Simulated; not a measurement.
# Be²⁺ in 1s1 2s1: an all-electron calculation

What are the levels of the beryllium ion Be2+, how large are its shells, and how does its energy divide?

The numbers are computed with a radial shooting solver on a logarithmic mesh, Libxc functionals (scalar-relativistic Kohn-Sham, XLYP, spin-unpolarised, spherical densities, point nucleus), except any that are marked as measured or tabulated.

## (1) The atom as given

| Item | Value |
| --- | --- |
| element | beryllium (Z = 4) |
| charge | +2 |
| electrons | 2 |
| configuration | 1s1 2s1 |

The outer shells:

Be²⁺
```
1s [↑ ]
2s [↑ ]
```

In the logs a row gives level, spin channel, occupation and eigenvalue; Etot, Ekin, Encl (electron-nucleus), Eh (Hartree) and Exc are energies, all in hartree; err is the last residual, it the number of iterations.

## (2) The run

Input:

```text
Z 4
configuration 1s1 2s1 2p0 3s0 3d0
relativity scalar-relativistic
functional xlyp
spin unpolarised
nucleus point
c 137.035999084
```

Log:

```text
1s      1   1.0000          -6.18343992
2s      1   1.0000          -1.06669219
2p      1   0.0000          -0.94660968
3s      1   0.0000          -0.37718995
3d      1   0.0000          -0.31942143
Etot -9.084339887502722
Ekin 9.060421010067845
Encl -19.001854863590857
Eh 2.184588586912523
Exc -1.3274946208922334
err 1.3308209941707894e-09
it 12
```

## (3) Orbitals and density

Radial moments (bohr):

```tsv
level	occupation	energy (eV)	<r>	outermost maximum (interpolated)	90 % within	nodes
1s	1	-168.26	0.3861	0.252	0.690	0
2s	1	-29.026	1.778	1.50	2.74	1
2p	0	-25.759	1.605	1.26	2.61	0
```

The radial density on a logarithmic grid:

```tsv
r (bohr)	4πr²ρ (e/bohr)
0.0154	0.05688
0.0205	0.09704
0.0276	0.1656
0.0371	0.2771
0.0498	0.4514
0.0665	0.7015
0.0894	1.053
0.120	1.482
0.162	1.913
0.215	2.195
0.290	2.169
0.389	1.742
0.524	1.079
0.698	0.5713
0.939	0.4521
1.26	0.5970
1.70	0.6008
2.26	0.3567
3.04	0.1085
4.09	0.01417
5.50	0.0005742
```

Radial Coulomb (F) and exchange (G) integrals, eV:

```tsv
integral	shells	value
F0	2s, 2s	13.829
F0	2s, 1s	19.363
G0	2s, 1s	1.737
F0	2s, 2p	14.469
G1	2s, 2p	8.554
F0	1s, 1s	66.336
F0	1s, 2p	21.158
G1	1s, 2p	3.248
F0	2p, 2p	15.440
F2	2p, 2p	7.327
```

X-ray form factor f at sin θ/λ (1/Å): 0.05: 1.93, 0.15: 1.51, 0.25: 1.09, 0.4: 0.79, 0.6: 0.63, 1: 0.37, 1.5: 0.16.

## (4) What came out

| quantity | value |
| --- | --- |
| total energy | -9.08434 hartree |
| exchange-correlation share of it | 14.61 % |
| −T/E | 0.9974 |
| highest occupied level | 2s, -29.026 eV |
| most extended occupied level | 2s, <r> = 1.78 bohr |
| radius at density 0.001 e/bohr³ | 3.01 bohr |
| maxima of the radial density | 2 |

What this shows: The radial density shows 2 maxima for 2 occupied principal shells. This is not the tabulated ground configuration, so its levels and sizes aren't those of the ground state, and no measured value stands beside it.

Cost: the run behind this needed 0.06 s of wall time on one thread (processor not recorded).
